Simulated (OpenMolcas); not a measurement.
# A workflow on SiH2O2F2 (SMILES O[Si](O)(F)F)

Wanted: a single-point energy (HF/ANO-R0), then the energy (CASSCF(2,2)/ANO-R1), then an energy scan (CASPT2(2,2)/ANO-R1), then the energy along one coordinate (SC-NEVPT2(2,2)/ANO-R1), then an energy scan (MC-PDFT[tPBE](2,2)/ANO-R1) of SiH2O2F2. 

Program for the calculation: OpenMolcas 26.06.

## Step 1: Starting point

SiH2O2F2 has 7 atoms, charge 0, and is taken as a singlet. As SMILES, `O[Si](O)(F)F`. Geometry: relaxed at PBE0-D4/def2-TZVP. This is one conformer, not always the lowest.

Bond lengths: O1–Si2 1.609 Å, Si2–O3 1.609 Å, Si2–F4 1.583 Å, Si2–F5 1.583 Å, O1–H6 0.957 Å, O3–H7 0.957 Å. Angles: O1–Si2–O3 107.3°, O1–Si2–F4 112.2°, O1–Si2–F5 110.1°, O3–Si2–F4 110.1°, O3–Si2–F5 112.2°, F4–Si2–F5 104.9°, Si2–O1–H6 118.9°, Si2–O3–H7 118.9°.

## Step 2: The energy at HF/ANO-R0 (sfX2C) (run 1)

Contents of geom.xyz:

```xyz
7

O     -1.123000     0.443800     0.890500
Si    -0.011100    -0.018100    -0.177300
O      1.321200    -0.386600     0.646700
F     -0.483500    -1.262700    -1.033600
F      0.238000     1.131800    -1.236100
H     -1.829300     1.022300     0.602200
H      1.948900    -0.998500     0.262000
```

Contents of step1.inp:

```
&gateway
 coord=geom.xyz
 basis=ANO-R0
 group=NoSym

&seward

&scf
 prorbitals=0

&localisation
 occupied
 freeze
 pipek-mezey

&localisation
 fileorb=$Project.LocOrb
 virtual
 pipek-mezey
```

Started as:

```bash
$ export MOLCAS_MEM=1860
$ pymolcas step1.inp > step1.log
```

Output:

```text
--- Start Module: gateway ---
[...]
--- Stop Module: gateway /rc=_RC_ALL_IS_WELL_ ---
[...]
      Basis functions           31
[...]
       Convergence after  10 Iterations
[...]
::    Total SCF energy                               -638.9346285094
[...]
      Total spin, S                                     0.0000000000
[...]
      Total electronic charge=   50.000000
      Total            charge=   -0.000000
[...]
      Dipole Moment (debye):
      Origin of the operator (angstrom)=   -0.0168   -0.0205   -0.2263
                   X= -6.4313E-02               Y= -2.7811E-02               Z= -5.5754E-01           Total=  5.6193E-01
      Quadrupole Moment (debye*angstrom):
[...]
--- Start Module: localisation ---
[...]
--- Stop Module: localisation /rc=_RC_ALL_IS_WELL_ ---
--- Start Module: localisation ---
[...]
--- Stop Module: localisation /rc=_RC_ALL_IS_WELL_ ---
[...]
```

It took 5.7 s on 1 thread of Intel Xeon Platinum 8259CL at 2.50GHz (Skylake/Cascade Lake), shared host; peak memory 0.38 GiB.

## Step 3: The energy at CASSCF(2,2)/ANO-R1 (sfX2C, RICD fitting) (run 2)

geom.xyz is that of step 2.

Contents of step2.inp:

```
>>> EXPORT MOLCAS_PRINT=2

&GATEWAY
 Coord=geom.xyz
 Basis=ANO-R0
 Group=NoSym

&SEWARD

&RASSCF
 FileOrb=$CurrDir/step1.LocOrb
 Alter=2
 1 17 25
 1 26 29
 Spin=1
 Nactel=2 0 0
 Inactive=24
 Ras2=2
 OrbListing=Nothing
>>> COPY $Project.RunFile RUNFIL1
>>> COPY $Project.RasOrb INPORB

&GATEWAY
 Coord=geom.xyz
 Basis=ANO-R1
 Group=NoSym
 RICD

&SEWARD
>>> COPY $Project.RunFile RUNFIL2

&EXPBAS

&RASSCF
 FileOrb=$Project.ExpOrb
 Spin=1
 Nactel=2 0 0
 Inactive=24
 Ras2=2
 OrbListing=Nothing
 OrbAppear=Compact
```

Started as:

```bash
$ export MOLCAS_MEM=1860
$ pymolcas step2.inp > step2.log
```

Output:

```text
--- Start Module: gateway ---
[...]
      Basis functions           31
[...]
      Number of active orbitals                  2
[...]
      Spin quantum number                      0.0
[...]
      Active orbitals                            2
[...]
      Number of CSFs                             3
[...]
      Number of root(s) required                 1
[...]
      Convergence after 12 iterations
[...]
      printout of CI-coefficients larger than  0.05 for root  1
      energy=    -638.948309
      conf/sym  11     Coeff  Weight
             1  20   0.99531 0.99063
             3  02  -0.09679 0.00937
      Natural orbitals and occupation numbers for root  1
      sym 1:   1.981265   0.018735
      ************************************************************************************************************************
      *                                                    Final results                                                     *
[...]
::    RASSCF root number  1 Total energy:   -638.94830935
[...]
      Basis functions           84
[...]
      Convergence after 20 iterations
[...]
      Natural orbitals and occupation numbers for root  1
      sym 1:   1.987745   0.012255
      ************************************************************************************************************************
      *                                                    Final results                                                     *
[...]
::    RASSCF root number  1 Total energy:   -639.97738486
[...]
      Total electronic charge=   50.000000
      Total            charge=   -0.000000
[...]
      Dipole Moment (debye):
      Origin of the operator (angstrom)=   -0.0168   -0.0205   -0.2263
                   X= -5.3514E-02               Y= -7.2821E-02               Z= -3.0156E-01           Total=  3.1481E-01
      Quadrupole Moment (debye*angstrom):
[...]
```

It took 17 s on 1 thread of Intel Xeon Platinum 8259CL at 2.50GHz (Skylake/Cascade Lake), shared host; peak memory 0.38 GiB.

## Step 4: An energy scan at CASPT2(2,2)/ANO-R1 (sfX2C, RICD fitting, ipea shift 0.25 Eh, pt2 variant SS) (run 3)

Contents of step3.input:

```
>>> EXPORT MOLCAS_PRINT=2
>>> COPY $CurrDir/step2.RasOrb $Project.RasOrb
>>> ForEach K in (1, 2, 3, 4, 5, 6, 7, 8, 9)

&gateway
  coord = $CurrDir/point$K.xyz
  basis = ANO-R1
  group = NoSym
  ricd

&seward

&rasscf
  fileorb = $Project.RasOrb
  spin = 1
  nactel = 2 0 0
  inactive = 24
  ras2 = 2
  orblisting = Nothing
  orbappear = Compact

&caspt2
  imaginary = 0.2
  frozen = 9
>>> EndDo
```

Started as:

```bash
$ export MOLCAS_MEM=1860
$ pymolcas step3.input > step3.log
```

Output:

```text
[...]
      Basis functions           84
[...]
      Number of active orbitals                  2
[...]
      Spin quantum number                      0.0
[...]
      Active orbitals                            2
[...]
      Number of CSFs                             3
[...]
      Number of root(s) required                 1
[...]
      Convergence after 12 iterations
[...]
      printout of CI-coefficients larger than  0.05 for root  1
      energy=    -639.952410
      conf/sym  11     Coeff  Weight
             1  20   0.99800 0.99600
             3  02  -0.06327 0.00400
      Natural orbitals and occupation numbers for root  1
      sym 1:   1.991993   0.008007
      ************************************************************************************************************************
      *                                                    Final results                                                     *
[...]
::    RASSCF root number  1 Total energy:   -639.95240955
[...]
::    CASPT2 Root  1     Total energy:   -640.78622756
[...]
      Convergence after 14 iterations
[...]
      Natural orbitals and occupation numbers for root  1
      sym 1:   1.987740   0.012260
      ************************************************************************************************************************
      *                                                    Final results                                                     *
[...]
      Convergence after 17 iterations
[...]
      Convergence after 16 iterations
[...]
      Convergence after 17 iterations
[...]
::    RASSCF root number  1 Total energy:   -639.76676816
[...]
::    CASPT2 Root  1     Total energy:   -640.55617684
[...]
      Convergence after  7 iterations
[...]
::    RASSCF root number  1 Total energy:   -639.76480906
[...]
      Reference weight:           0.83802
[...]
::    CASPT2 Root  1     Total energy:   -640.55260500
[...]
```

Run time: 1.7 min. Hardware: 1 thread of Intel Xeon Platinum 8259CL at 2.50GHz (Skylake/Cascade Lake), shared host; peak memory 0.086 GiB.

The scan, from its lowest point:

```tsv
F4–Si2 (Å)	energy (kJ/mol)
1.425	63.1
1.583	0.0
1.741	39.3
1.979	165.4
2.295	342.5
2.691	512.3
3.166	623.3
3.799	667.1
4.749	676.5
```

## Step 5: The energy along one coordinate at SC-NEVPT2(2,2)/ANO-R1 (sfX2C, RICD fitting, pt2 variant SC-NEVPT2) (run 4)

Contents of step4.inp:

```
>>> COPY $CurrDir/step2.RasOrb $Project.RasOrb
>>> ForEach K in (1, 2, 3, 4, 5, 6, 7, 8, 9)

&gateway
  coord=$CurrDir/point$K.xyz
  basis=ANO-R1
  group=NoSym
  ricd

&seward

&rasscf
  fileorb=$Project.RasOrb
  spin=1
  nactel=2 0 0
  inactive=24
  ras2=2
  orblisting=Nothing
  orbappear=Compact

&caspt2
  sc-nevpt2
  frozen=9
>>> EndDo
```

Started as:

```bash
$ export MOLCAS_MEM=1860
$ pymolcas step4.inp > step4.log
```

Output:

```text
--- Start Module: gateway ---
[...]
      Basis functions           84
[...]
      Number of active orbitals                  2
[...]
      Spin quantum number                      0.0
[...]
      Active orbitals                            2
[...]
      Number of CSFs                             3
[...]
      Number of root(s) required                 1
[...]
      Convergence after 12 iterations
[...]
      printout of CI-coefficients larger than  0.05 for root  1
      energy=    -639.952410
      conf/sym  11     Coeff  Weight
             1  20   0.99800 0.99600
             3  02  -0.06327 0.00400
      Natural orbitals and occupation numbers for root  1
      sym 1:   1.991993   0.008007
      ************************************************************************************************************************
      *                                                    Final results                                                     *
[...]
::    RASSCF root number  1 Total energy:   -639.95240955
[...]
::    SC-NEVPT2 Root  1     Total energy:   -640.78052493
[...]
      Convergence after 14 iterations
[...]
      Natural orbitals and occupation numbers for root  1
      sym 1:   1.987740   0.012260
      ************************************************************************************************************************
      *                                                    Final results                                                     *
[...]
      Convergence after 17 iterations
[...]
      Convergence after 16 iterations
[...]
      Convergence after 17 iterations
[...]
::    RASSCF root number  1 Total energy:   -639.76676816
[...]
::    SC-NEVPT2 Root  1     Total energy:   -640.55142061
[...]
      Convergence after  7 iterations
[...]
::    RASSCF root number  1 Total energy:   -639.76480906
[...]
::    SC-NEVPT2 Root  1     Total energy:   -640.54806558
[...]
```

Run time: 97 s. Hardware: 1 thread of Intel Xeon Platinum 8259CL at 2.50GHz (Skylake/Cascade Lake), shared host; peak memory 0.086 GiB.

The scan, from its lowest point:

```tsv
F4–Si2 (Å)	energy (kJ/mol)
1.425	67.8
1.583	0.0
1.741	34.2
1.979	155.3
2.295	333.2
2.691	511.4
3.166	626.6
3.799	669.3
4.749	678.2
```

## Step 6: An energy scan at MC-PDFT[tPBE](2,2)/ANO-R1 (sfX2C, RICD fitting) (run 5)

Contents of step5.inp:

```
* F2H2O2Si MC-PDFT
>>> COPY $CurrDir/step2.RasOrb $Project.RasOrb
>>> ForEach K in (1, 2, 3, 4, 5, 6, 7, 8, 9)

&GATEWAY
  Coord=$CurrDir/point$K.xyz
  Basis=ANO-R1
  Group=NoSym
  RICD

&SEWARD

&RASSCF
  FileOrb=$Project.RasOrb
  Spin=1
  Nactel=2 0 0
  Inactive=24
  Ras2=2
  OrbListing=Nothing
  OrbAppear=Compact

&MCPDFT
  KSDFT=T:PBE
>>> EndDo
```

Started as:

```bash
$ export MOLCAS_MEM=1860
$ pymolcas step5.inp > step5.log
```

Output:

```text
--- Start Module: gateway ---
[...]
      Basis functions           84
[...]
      Number of active orbitals                  2
[...]
      Spin quantum number                      0.0
[...]
      Active orbitals                            2
[...]
      Number of CSFs                             3
[...]
      Number of root(s) required                 1
[...]
      Convergence after 12 iterations
[...]
      printout of CI-coefficients larger than  0.05 for root  1
      energy=    -639.952410
      conf/sym  11     Coeff  Weight
             1  20   0.99800 0.99600
             3  02  -0.06327 0.00400
      Natural orbitals and occupation numbers for root  1
      sym 1:   1.991993   0.008007
      ************************************************************************************************************************
      *                                                    Final results                                                     *
[...]
::    RASSCF root number  1 Total energy:   -639.95240955
[...]
::    MCPDFT root number  1 Total energy:   -641.51212629
[...]
      Convergence after 14 iterations
[...]
      Natural orbitals and occupation numbers for root  1
      sym 1:   1.987740   0.012260
      ************************************************************************************************************************
      *                                                    Final results                                                     *
[...]
      Convergence after 17 iterations
[...]
      Convergence after 16 iterations
[...]
      Convergence after 17 iterations
[...]
::    RASSCF root number  1 Total energy:   -639.76676816
[...]
::    MCPDFT root number  1 Total energy:   -641.28294756
[...]
      Convergence after  7 iterations
[...]
::    RASSCF root number  1 Total energy:   -639.76480906
[...]
::    MCPDFT root number  1 Total energy:   -641.27808568
[...]
```

It took 1.8 min on 1 thread of Intel Xeon Platinum 8259CL at 2.50GHz (Skylake/Cascade Lake), shared host; peak memory 0.086 GiB.

The scan, from its lowest point:

```tsv
F4–Si2 (Å)	energy (kJ/mol)
1.425	71.9
1.583	0.0
1.741	27.4
1.979	135.2
2.295	295.4
2.691	468.2
3.166	610.2
3.799	673.6
4.749	686.3
```

## Step 7: What came out

| quantity | value |
| --- | --- |
| run 1, HF/ANO-R0: total energy | -638.93463 Eh |
| run 1, HF/ANO-R0: dipole moment | 0.56 D |
| run 1, HF/ANO-R0: HOMO energy | -12.40 eV |
| run 1, HF/ANO-R0: LUMO energy | 5.58 eV |
| run 1, HF/ANO-R0: HOMO–LUMO gap | 17.98 eV |
| run 2, CASSCF(2,2)/ANO-R1: total energy | -639.97738 Eh |
| run 2, CASSCF(2,2)/ANO-R1: dipole moment (CASSCF density) | 0.31 D |
| run 3, CASPT2(2,2)/ANO-R1: lowest energy of the scan | -640.81026 Eh |
| run 4, SC-NEVPT2(2,2)/ANO-R1: lowest energy of the scan | -640.80636 Eh |
| run 5, MC-PDFT[tPBE](2,2)/ANO-R1: lowest energy of the scan | -641.53949 Eh |

**Reading.** Mulliken charges (run 1, HF/ANO-R0) run from -0.64 on O3 to +1.44 on Si2; they depend strongly on the basis.
